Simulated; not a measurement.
# LiAuS2 (NaFeO2 type): one cell, many starting occupations

Task: map the metastable states of LiAuS2 (NaFeO2 type) by varying the start. Cell and atoms stay fixed. The start comes from a prototype table, not from a measured structure.

Method: DFT LDA+U (U_eff = 1 eV on Au d, around-mean-field double counting), plane waves, PAW, no spin–orbit coupling unless a run says so.

**1. The structure to begin with**

The structure is trigonal, space group R-3m (No. 166). Conventional cell: a = 3.817 Å, b = 3.817 Å, c = 20.784 Å, α = 90.00°, β = 90.00°, γ = 120.00°. Li (site symmetry -3m) has 6 S at 3.03 Å as nearest neighbours. Around Au (site symmetry -3m) lie 6 S at 2.60 Å. Around S (site symmetry 3m) lie 3 Au at 2.60 Å and 3 Li at 3.03 Å.

As a file:

```cif
data_structure
_symmetry_space_group_name_H-M 'P 1'
_symmetry_Int_Tables_number 1
_cell_length_a 7.2701
_cell_length_b 14.0304
_cell_length_c 14.5402
_cell_angle_alpha 15.218
_cell_angle_beta 30.436
_cell_angle_gamma 26.680
_cell_volume 174.81
loop_
_atom_site_label
_atom_site_type_symbol
_atom_site_fract_x
_atom_site_fract_y
_atom_site_fract_z
_atom_site_occupancy
Li1 Li 0.50000 0.50000 0.00000 1
Au1 Au 0.00000 0.00000 0.00000 1
S1 S 0.26670 0.26670 0.00000 1
S2 S 0.73330 0.73330 0.00000 1
Li2 Li 0.50000 0.50000 0.50000 1
Au2 Au 0.00000 0.00000 0.50000 1
S3 S 0.26670 0.26670 0.50000 1
S4 S 0.73330 0.73330 0.50000 1
```

Magnetic order typed: antiferromagnetic, doubled cell 0 1/2 1/2.

The runs: from atoms, symmetry kept, no search; natural orbitals of the symmetric run, filled by rank; random orbitals: single harmonics, first filling; random orbitals: fully mixed, first filling; random orbitals: drawn by pairs, first filling; from atoms, default search.

**2. From atoms, symmetry kept, no search**

input.yaml reads:

```yaml
crystal:
  lattice:
    - [1.90837258, 1.10179942, 6.9281207]
    - [-1.90837258, -1.10179943, 13.8562414]
    - [0.0, -4.4071977, 13.8562414]
  atoms:
    - { symbol: Li, position: [0.5, 0.5, 0.0] }
    - { symbol: Au, position: [0.0, 0.0, 0.0], spin: 2.0 }
    - { symbol: S, position: [0.2667, 0.2667, 0.0] }
    - { symbol: S, position: [0.7333, 0.7333, 0.0] }
    - { symbol: Li, position: [0.5, 0.5, 0.5] }
    - { symbol: Au, position: [0.0, 0.0, 0.5], spin: -2.0 }
    - { symbol: S, position: [0.2667, 0.2667, 0.5] }
    - { symbol: S, position: [0.7333, 0.7333, 0.5] }
basis:
  ecutwfc: 420
  ecutrho_ratio: 4
kpoints:
  mp_grid: { grid: [6, 6, 6] }
hamiltonian:
  xc: lda
  hubbard:
    sites: [{ site: 1, l: d, u_eff: 1.0 }, { site: 5, l: d, u_eff: 1.0 }]
    double_counting: amf
scf:
  occupations: { method: gaussian, width: 0.05 }
  lower_state_search: "off"
  max_iter: 150
output:
  forces: true
  stress: true
  eigenvalues: true
  populations: true
  hubbard: { sites: [{ site: 1, l: d }, { site: 5, l: d }] }
magnetization:
  spin_polarized: true
```

Started as:

```bash
$ dft run input.yaml --threads 4 --pin off --max-ram 6144MiB --backend cpu --events-out ev --progress --plain --runs-dir out
```

Standard output, shortened:

```text
Warning: RAYON_NUM_THREADS=4 ignored (pool sized by the plan → 4); use --threads N
Li: projections on atomic orbitals take those of the free atom 1s2 2s1, of charge +0.00 (hamiltonian.pseudopotentials.projection_atoms); the dataset's partial waves leave at most 8.9e-11 of an orbital's norm unspanned inside its sphere
Au: projections on atomic orbitals take those of the free atom [Kr 4d10 4f14] 5s2 5p6 5d10 6s1, of charge +0.00 (hamiltonian.pseudopotentials.projection_atoms); the dataset's partial waves leave at most 9.9e-5 of an orbital's norm unspanned inside its sphere
S: projections on atomic orbitals take those of the free atom [Ne] 3s2 3p4, of charge +0.00 (hamiltonian.pseudopotentials.projection_atoms); the dataset's partial waves leave at most 1.6e-7 of an orbital's norm unspanned inside its sphere
[...]
Pseudopotentials: kind: paw
Pseudopotential: Li, paw, valence charge 3, recommended cutoff 420 eV (normal), Li.paw
Pseudopotential: Au, paw, valence charge 19, recommended cutoff 420 eV (normal), Au.paw
Pseudopotential: S, paw, valence charge 6, recommended cutoff 420 eV (normal), S.paw
Functional definition: SPW92
[...]
Crystal: 8 atoms, lattice volume = 174.808 Å³
Basis set: ecut = 420 eV, 3409 PW (Γ)
Bands: 44, of which v1, the nominal top of the filled ones, is band 34 counted from 1 (33 counted from 0)
Symmetry: 4 space group operations
Space group: P2/m (ITA 10), of the structure as read, at distance tolerance 5.6e-5 Å
Magnetic group: BNS 10.49 (UNI 56), of the structure as read, at distance tolerance 5.6e-5 Å
k-points: 80 of 216
[...]
WARN: the starting moments were not kept: the SCF closed with an absolute magnetisation of 2.1e-5 μB, where they sum to 4 μB in size (2 sites). That is at most 0.1 of that sum. Measured as dr2_m measures the in/out step, that magnetisation stands 3.6e-11 eV from none, at or under the [...]
--- Band table (eV; the first three rows and the last of 160) ---
[...]
Occupation matrices written to <dir>
--- Löwdin populations: 8 sites ---
  site symbol       q [e]    m [muB]
     0     Li      2.4076    -0.0000
     1     Au     18.2275    -0.0000
     2      S      6.5547     0.0000
     3      S      6.5547     0.0000
     4     Li      2.4076     0.0000
     5     Au     18.2275     0.0000
     6      S      6.5547    -0.0000
     7      S      6.5547    -0.0000
  spilling = 0.007515 (of n_electrons = 68.000000)
--- Occupation matrices: 2 shells (run DFT+U table (all-electron-ortho-atomic); ε = 3.56e-4) ---
  Au1 d_5D: site group D3d (-3m); on the run's cell C2h (2/m)
  Au1 d_5D up     Tr n = 4.7119  λ = 0.865 0.871 0.991 0.992 0.993  [xz 0.48 (Eg 1.00) Eg(1.00)/Ag(1.00) | yz 0.48 (Eg 1.00) Eg(1.00)/Bg(1.00) | xy 0.48 (T2g 1.00) Eg(1.00)/Ag(1.00) | x2-y2 0.48 (T2g 1.00) Eg(1.00)/Bg(1.00) | z2 1.00 (T2g 1.00) A1g(1.00)/Ag(1.00)]
  Au1 d_5D dn     Tr n = 4.7119  λ = 0.865 0.871 0.991 0.992 0.993  [xz 0.48 (Eg 1.00) Eg(1.00)/Ag(1.00) | yz 0.48 (Eg 1.00) Eg(1.00)/Bg(1.00) | xy 0.48 (T2g 1.00) Eg(1.00)/Ag(1.00) | x2-y2 0.48 (T2g 1.00) Eg(1.00)/Bg(1.00) | z2 1.00 (T2g 1.00) A1g(1.00)/Ag(1.00)]
  Au5 d_5D: site group D3d (-3m); on the run's cell C2h (2/m)
  Au5 d_5D up     Tr n = 4.7119  λ = 0.865 0.871 0.991 0.992 0.993  [xz 0.48 (Eg 1.00) Eg(1.00)/Ag(1.00) | yz 0.48 (Eg 1.00) Eg(1.00)/Bg(1.00) | xy 0.48 (T2g 1.00) Eg(1.00)/Ag(1.00) | x2-y2 0.48 (T2g 1.00) Eg(1.00)/Bg(1.00) | z2 1.00 (T2g 1.00) A1g(1.00)/Ag(1.00)]
  Au5 d_5D dn     Tr n = 4.7119  λ = 0.865 0.871 0.991 0.992 0.993  [xz 0.48 (Eg 1.00) Eg(1.00)/Ag(1.00) | yz 0.48 (Eg 1.00) Eg(1.00)/Bg(1.00) | xy 0.48 (T2g 1.00) Eg(1.00)/Ag(1.00) | x2-y2 0.48 (T2g 1.00) Eg(1.00)/Bg(1.00) | z2 1.00 (T2g 1.00) A1g(1.00)/Ag(1.00)]
  Tr n, λ and their labels are of the run-group-symmetrised matrices; stabiliser: 16 of 16 elements of G0×{1,Θ} (closed), max defect 3.9e-6 at τ = 7.6e-5
```

Run time: 12 s. Hardware: 4 threads of Intel Xeon 6975P-C (Granite Rapids), shared host; peak memory 1.6 GiB.

End state: no gap, pressure -9.8 GPa, no moment over 0.05 μB in any sphere, largest force component 0.38 eV/Å, 4 symmetry operations imposed.

How the shells are filled (orbitals counted by the eigenvalues of the occupation matrices):

| shell | channel | electrons | over 0.8 | 0.2 to 0.8 | under 0.2 |
| --- | --- | --- | --- | --- | --- |
| Au 5d (atom 2) | up | 4.71 | 5 | 0 | 0 |
| Au 5d (atom 2) | down | 4.71 | 5 | 0 | 0 |

**3. Natural orbitals of the symmetric run, filled by rank**

input.yaml, as its differences from that of step 2:

```diff
@@ -22,4 +22,36 @@
   hubbard:
-    sites: [{ site: 1, l: d, u_eff: 1.0 }, { site: 5, l: d, u_eff: 1.0 }]
+    sites:
+      - { site: 1, l: d, u_eff: 1.0, starting_ns: [{ spin: up, occupation_matrix: s1up }, { spin: down, occupation_matrix: s1down }] }
+      - { site: 5, l: d, u_eff: 1.0, starting_ns: [{ spin: up, occupation_matrix: s5up }, { spin: down, occupation_matrix: s5down }] }
     double_counting: amf
+    occupation_matrices:
+      s1up:
+        matrix:
+          - [0.97, 0.0, 0.0, 0.0, 0.0]
+          - [0.0, 0.97, 0.0, 0.0, 0.0]
+          - [0.0, 0.0, 0.97, 0.0, 0.0]
+          - [0.0, 0.0, 0.0, 0.97, 0.0]
+          - [0.0, 0.0, 0.0, 0.0, 0.97]
+      s1down:
+        matrix:
+          - [0.97, 0.00066, 0.00038, -0.00028, -0.00049]
+          - [0.00066, 0.36065, -0.00319, -0.0006, 0.45559]
+          - [0.00038, -0.00319, 0.36519, 0.45691, -0.00125]
+          - [-0.00028, -0.0006, 0.45691, 0.62481, 0.0032]
+          - [-0.00049, 0.45559, -0.00125, 0.0032, 0.62934]
+      s5up:
+        matrix:
+          - [0.97, 0.00066, 0.00038, -0.00028, -0.00049]
+          - [0.00066, 0.36065, -0.00319, -0.0006, 0.45559]
+          - [0.00038, -0.00319, 0.36519, 0.45691, -0.00125]
+          - [-0.00028, -0.0006, 0.45691, 0.62481, 0.0032]
+          - [-0.00049, 0.45559, -0.00125, 0.0032, 0.62934]
+      s5down:
+        matrix:
+          - [0.97, 0.0, 0.0, 0.0, 0.0]
+          - [0.0, 0.97, 0.0, 0.0, 0.0]
+          - [0.0, 0.0, 0.97, 0.0, 0.0]
+          - [0.0, 0.0, 0.0, 0.97, 0.0]
+          - [0.0, 0.0, 0.0, 0.0, 0.97]
+    ns_hold: { iters: 10 }
 scf:
@@ -34,2 +66,6 @@
   hubbard: { sites: [{ site: 1, l: d }, { site: 5, l: d }] }
+  write_density: true
+  write_potential: true
+  elf: true
+  volumetric_format: npy
 magnetization:
```

The typed matrices put 0.97 on the chosen orbitals and 0.02 on the others, and are held for 10 cycles.

Started as:

```bash
$ dft run input.yaml --threads 4 --pin off --max-ram 6144MiB --backend cpu --events-out ev --progress --plain --runs-dir out
```

Standard output, shortened:

```text
Warning: crystal.symmetry: narrowed to the stabiliser of the occupation matrices — unitary ops 4 → 2, anti-unitary 4 → 2; lowered by the specified shells (site 1, l: d), (site 5, l: d); largest admitted image defect 4.4e-16, smallest excluded 7.6e-4 — at a rounding scale rather than a [...]
Warning: RAYON_NUM_THREADS=4 ignored (pool sized by the plan → 4); use --threads N
Li: projections on atomic orbitals take those of the free atom 1s2 2s1, of charge +0.00 (hamiltonian.pseudopotentials.projection_atoms); the dataset's partial waves leave at most 8.9e-11 of an orbital's norm unspanned inside its sphere
Au: projections on atomic orbitals take those of the free atom [Kr 4d10 4f14] 5s2 5p6 5d10 6s1, of charge +0.00 (hamiltonian.pseudopotentials.projection_atoms); the dataset's partial waves leave at most 9.9e-5 of an orbital's norm unspanned inside its sphere
S: projections on atomic orbitals take those of the free atom [Ne] 3s2 3p4, of charge +0.00 (hamiltonian.pseudopotentials.projection_atoms); the dataset's partial waves leave at most 1.6e-7 of an orbital's norm unspanned inside its sphere
[...]
[... 3 set-up lines as earlier in the session ...]
[...]
WARN: the starting moments were not kept: the SCF closed with an absolute magnetisation of 1.3e-5 μB, where they sum to 4 μB in size (2 sites). That is at most 0.1 of that sum. Measured as dr2_m measures the in/out step, that magnetisation stands 1.2e-11 eV from none, at or under the [...]
WARN: hamiltonian.hubbard: on 2 of 4 specified blocks the occupation matrix of this SCF's result fails the test of the specified filling. At site 1 ↓ (sites count from 0 in the list of atoms of the cell that this SCF solves) the least filled combination of the orbitals specified full has [...]
  Au1 d_5D dn     Tr n = 4.7119  λ = 0.865 0.871 0.991 0.992 0.993  [xz 0.48 (Eg 1.00) Eg(1.00)/Ag(1.00) | yz 0.48 (Eg 1.00) Eg(1.00)/Bg(1.00) | 2× xy 0.32 (T2g 1.00) Eg(1.00)/Ag(0.50) | z2 1.00 (T2g 1.00) A1g(1.00)/Ag(1.00)]
  specified occupation → Au1 d_5D up: matrix, ‖Δ‖_F = 0.1488, Tr Δ = +0.1381, displaced = 0.1344, d_λ = 0.1488; orbital distance = 0.0000
  specified occupation → Au1 d_5D dn: matrix, ‖Δ‖_F = 1.2003, Tr Δ = -1.7619, displaced = 0.8810, d_λ = 1.2003; orbital distance = 0.0022
  Au5 d_5D: site group D3d (-3m); on the run's cell C2h (2/m)
  Au5 d_5D up     Tr n = 4.7119  λ = 0.865 0.871 0.991 0.992 0.993  [xz 0.48 (Eg 1.00) Eg(1.00)/Ag(1.00) | yz 0.48 (Eg 1.00) Eg(1.00)/Bg(1.00) | 2× xy 0.32 (T2g 1.00) Eg(1.00)/Ag(0.50) | z2 1.00 (T2g 1.00) A1g(1.00)/Ag(1.00)]
  Au5 d_5D dn     Tr n = 4.7119  λ = 0.865 0.871 0.991 0.992 0.993  [xz 0.48 (Eg 1.00) Eg(1.00)/Ag(1.00) | yz 0.48 (Eg 1.00) Eg(1.00)/Bg(1.00) | 2× xy 0.32 (T2g 1.00) Eg(1.00)/Ag(0.50) | z2 1.00 (T2g 1.00) A1g(1.00)/Ag(1.00)]
  specified occupation → Au5 d_5D up: matrix, ‖Δ‖_F = 1.2003, Tr Δ = -1.7619, displaced = 0.8810, d_λ = 1.2003; orbital distance = 0.0022
  specified occupation → Au5 d_5D dn: matrix, ‖Δ‖_F = 0.1488, Tr Δ = +0.1381, displaced = 0.1344, d_λ = 0.1488; orbital distance = 0.0000
  Tr n, λ and their labels are of the run-group-symmetrised matrices; stabiliser: 16 of 16 elements of G0×{1,Θ} (closed), max defect 2.4e-6 at τ = 1.7e-4
```

Wall time 19 s (4 threads of Intel Xeon 6975P-C (Granite Rapids), shared host); peak memory 1.9 GiB.

End state: no gap, pressure -9.8 GPa, no moment over 0.05 μB in any sphere, largest force component 0.38 eV/Å, 2 symmetry operations imposed. The program reports that the typed filling wasn't kept.

How the shells are filled (orbitals counted by the eigenvalues of the occupation matrices):

| shell | channel | electrons | over 0.8 | 0.2 to 0.8 | under 0.2 |
| --- | --- | --- | --- | --- | --- |
| Au 5d (atom 2) | up | 4.71 | 5 | 0 | 0 |
| Au 5d (atom 2) | down | 4.71 | 5 | 0 | 0 |

Density in a lattice plane of the grid's cell (edges 7.27 and 14.03 Å, at 0.000 of the third edge), which holds Li and Au and S.

Ten even steps from ' ' (0.02 e/Å³) to '@' (15.02 e/Å³):
```
::##::                  
    --..                
                        
                        
                        
                        
                        
                        
          ::            
            ++          
              ::        
                        
                        
                        
                        
                        
                        
                  ..--  
::                  ::##
@@--                  --
```
Columns run along the first of these edges and rows up along the second, over one cell in 12 and 20 even steps from the bottom left corner. Atoms in the plane (fractional): Li at (0.50, 0.50), Au at (0.00, 0.00), S at (0.27, 0.27), S at (0.73, 0.73).

ELF in the same plane.

Values, 12 rows by 6 columns:
```
0.29 0.58 0.39 0.71 0.10 0.03
0.03 0.20 0.28 0.86 0.88 0.15
0.11 0.05 0.10 0.22 0.22 0.89
0.82 0.02 0.06 0.03 0.31 0.50
0.78 0.47 0.59 0.04 0.03 0.19
0.09 0.25 0.06 0.98 0.06 0.25
0.78 0.19 0.03 0.04 0.59 0.47
0.82 0.50 0.31 0.03 0.06 0.02
0.11 0.89 0.22 0.22 0.10 0.05
0.03 0.15 0.88 0.86 0.28 0.20
0.29 0.03 0.10 0.71 0.39 0.58
0.79 0.26 0.19 0.06 0.19 0.26
```
Columns run along the first of these edges and rows up along the second, over one cell in 6 and 12 even steps from the bottom left corner. Atoms in the plane (fractional): Li at (0.50, 0.50), Au at (0.00, 0.00), S at (0.27, 0.27), S at (0.73, 0.73).

Both are smooth fields of the valence electrons: close to the nuclei they are not physical.

Outside the cores ELF peaks at 0.91 beside S, off the lines to its neighbours, 0.9 Å from S; 0.90 in the shell around S, 0.8 Å from S.

**4. Random orbitals: single harmonics, first filling**

input.yaml, as its differences from that of step 3:

```diff
@@ -36,14 +36,14 @@
         matrix:
-          - [0.97, 0.00066, 0.00038, -0.00028, -0.00049]
-          - [0.00066, 0.36065, -0.00319, -0.0006, 0.45559]
-          - [0.00038, -0.00319, 0.36519, 0.45691, -0.00125]
-          - [-0.00028, -0.0006, 0.45691, 0.62481, 0.0032]
-          - [-0.00049, 0.45559, -0.00125, 0.0032, 0.62934]
+          - [0.02, 0.0, 0.0, 0.0, 0.0]
+          - [0.0, 0.97, 0.0, 0.0, 0.0]
+          - [0.0, 0.0, 0.02, 0.0, 0.0]
+          - [0.0, 0.0, 0.0, 0.97, 0.0]
+          - [0.0, 0.0, 0.0, 0.0, 0.97]
       s5up:
         matrix:
-          - [0.97, 0.00066, 0.00038, -0.00028, -0.00049]
-          - [0.00066, 0.36065, -0.00319, -0.0006, 0.45559]
-          - [0.00038, -0.00319, 0.36519, 0.45691, -0.00125]
-          - [-0.00028, -0.0006, 0.45691, 0.62481, 0.0032]
-          - [-0.00049, 0.45559, -0.00125, 0.0032, 0.62934]
+          - [0.02, 0.0, 0.0, 0.0, 0.0]
+          - [0.0, 0.97, 0.0, 0.0, 0.0]
+          - [0.0, 0.0, 0.02, 0.0, 0.0]
+          - [0.0, 0.0, 0.0, 0.97, 0.0]
+          - [0.0, 0.0, 0.0, 0.0, 0.97]
       s5down:
@@ -55,3 +55,3 @@
           - [0.0, 0.0, 0.0, 0.0, 0.97]
-    ns_hold: { iters: 10 }
+    ns_hold: { iters: 5 }
 scf:
```

The typed matrices put 0.97 on the chosen orbitals and 0.02 on the others, and are held for 5 cycles.

Started as:

```bash
$ dft run input.yaml --threads 4 --pin off --max-ram 6144MiB --backend cpu --events-out ev --progress --plain --runs-dir out
```

Standard output, shortened:

```text
Warning: crystal.symmetry: narrowed to the stabiliser of the occupation matrices — unitary ops 4 → 2, anti-unitary 4 → 2; lowered by the specified shells (site 1, l: d), (site 5, l: d); largest admitted image defect 4.4e-16, smallest excluded 7.1e-1 — at a splitting's scale: the group the [...]
Warning: RAYON_NUM_THREADS=4 ignored (pool sized by the plan → 4); use --threads N
Li: projections on atomic orbitals take those of the free atom 1s2 2s1, of charge +0.00 (hamiltonian.pseudopotentials.projection_atoms); the dataset's partial waves leave at most 8.9e-11 of an orbital's norm unspanned inside its sphere
Au: projections on atomic orbitals take those of the free atom [Kr 4d10 4f14] 5s2 5p6 5d10 6s1, of charge +0.00 (hamiltonian.pseudopotentials.projection_atoms); the dataset's partial waves leave at most 9.9e-5 of an orbital's norm unspanned inside its sphere
S: projections on atomic orbitals take those of the free atom [Ne] 3s2 3p4, of charge +0.00 (hamiltonian.pseudopotentials.projection_atoms); the dataset's partial waves leave at most 1.6e-7 of an orbital's norm unspanned inside its sphere
[...]
[... 3 set-up lines as earlier in the session ...]
[...]
WARN: the starting moments were not kept: the SCF closed with an absolute magnetisation of 1.9e-5 μB, where they sum to 4 μB in size (2 sites). That is at most 0.1 of that sum. Measured as dr2_m measures the in/out step, that magnetisation stands 3.5e-11 eV from none, at or under the [...]
WARN: hamiltonian.hubbard: on 2 of 4 specified blocks the occupation matrix of this SCF's result fails the test of the specified filling. At site 1 ↓ (sites count from 0 in the list of atoms of the cell that this SCF solves) the least filled combination of the orbitals specified full has [...]
  Au1 d_5D dn     Tr n = 4.7119  λ = 0.865 0.871 0.991 0.992 0.993  [xz 0.48 (Eg 1.00) Eg(1.00)/Ag(1.00) | yz 0.48 (Eg 1.00) Eg(1.00)/Bg(1.00) | 2× xy 0.32 (T2g 1.00) Eg(1.00)/Ag(0.50) | z2 1.00 (T2g 1.00) A1g(1.00)/Ag(1.00)]
  specified occupation → Au1 d_5D up: matrix, ‖Δ‖_F = 0.1488, Tr Δ = +0.1381, displaced = 0.1344, d_λ = 0.1488; orbital distance = 0.0000
  specified occupation → Au1 d_5D dn: matrix, ‖Δ‖_F = 1.3281, Tr Δ = -1.7619, displaced = 1.0107, d_λ = 1.2002; orbital distance = 1.6517
  Au5 d_5D: site group D3d (-3m); on the run's cell C2h (2/m)
  Au5 d_5D up     Tr n = 4.7119  λ = 0.865 0.871 0.991 0.992 0.993  [xz 0.48 (Eg 1.00) Eg(1.00)/Ag(1.00) | yz 0.48 (Eg 1.00) Eg(1.00)/Bg(1.00) | 2× xy 0.32 (T2g 1.00) Eg(1.00)/Ag(0.50) | z2 1.00 (T2g 1.00) A1g(1.00)/Ag(1.00)]
  Au5 d_5D dn     Tr n = 4.7119  λ = 0.865 0.871 0.991 0.992 0.993  [xz 0.48 (Eg 1.00) Eg(1.00)/Ag(1.00) | yz 0.48 (Eg 1.00) Eg(1.00)/Bg(1.00) | 2× xy 0.32 (T2g 1.00) Eg(1.00)/Ag(0.50) | z2 1.00 (T2g 1.00) A1g(1.00)/Ag(1.00)]
  specified occupation → Au5 d_5D up: matrix, ‖Δ‖_F = 1.3281, Tr Δ = -1.7619, displaced = 1.0107, d_λ = 1.2002; orbital distance = 1.6517
  specified occupation → Au5 d_5D dn: matrix, ‖Δ‖_F = 0.1488, Tr Δ = +0.1381, displaced = 0.1344, d_λ = 0.1488; orbital distance = 0.0000
  Tr n, λ and their labels are of the run-group-symmetrised matrices; stabiliser: 16 of 16 elements of G0×{1,Θ} (closed), max defect 4.0e-6 at τ = 1.4e-4
```

Wall time 17 s (4 threads of Intel Xeon 6975P-C (Granite Rapids), shared host); peak memory 1.9 GiB.

Result: no gap, pressure -9.8 GPa, no moment over 0.05 μB in any sphere, largest force component 0.38 eV/Å, 2 symmetry operations imposed. The program reports that the typed filling wasn't kept.

How the shells are filled (orbitals counted by the eigenvalues of the occupation matrices):

| shell | channel | electrons | over 0.8 | 0.2 to 0.8 | under 0.2 |
| --- | --- | --- | --- | --- | --- |
| Au 5d (atom 2) | up | 4.71 | 5 | 0 | 0 |
| Au 5d (atom 2) | down | 4.71 | 5 | 0 | 0 |

Density in a lattice plane of the grid's cell (edges 7.27 and 14.03 Å, at 0.000 of the third edge), which holds Li and Au and S.

Ten even steps from '0' (0.02 e/Å³) to '9' (15.02 e/Å³):
```
272000000000
003100000000
000000000000
000000000000
000000000000
000000000000
000000000000
000000000000
000002000000
000000500000
000000020000
000000000000
000000000000
000000000000
000000000000
000000000000
000000000000
000000000130
200000000027
930000000003
```
Columns run along the first of these edges and rows up along the second, over one cell in 12 and 20 even steps from the bottom left corner. Atoms in the plane (fractional): Li at (0.50, 0.50), Au at (0.00, 0.00), S at (0.27, 0.27), S at (0.73, 0.73).

ELF in the same plane.

Ten even steps from ' ' (0.01) to '@' (0.98):
```
++**==::--++--..      ::
::==++----##%%**::      
  ..::==::**%%%%%%==    
      ..::::##**##%%++  
..        ..::%%::--@@**
**..          ..##--==%%
%%++            ..**####
%%##--  ::          ==%%
++**==..::@@..        ..
  ..::..  ==@@==  ..::..
++..        ..@@::..==**
%%%%==          ::  --##
%%####**..            ++
**%%==--##..          ..
..**@@--::%%::..        
    ++%%##**##::::..    
      ==%%%%%%**::==::..
::      ::**%%##----++==
++::      ..--++--::==**
%%++::......  ......::++
```
Columns run along the first of these edges and rows up along the second, over one cell in 12 and 20 even steps from the bottom left corner. Atoms in the plane (fractional): Li at (0.50, 0.50), Au at (0.00, 0.00), S at (0.27, 0.27), S at (0.73, 0.73).

Both are smooth fields of the valence electrons: close to the nuclei they are not physical.

The highest ELF values outside the cores: 0.91 beside S, off the lines to its neighbours, 0.9 Å from S; 0.90 in the shell around S, 0.8 Å from S.

[end of part 1 of 2]
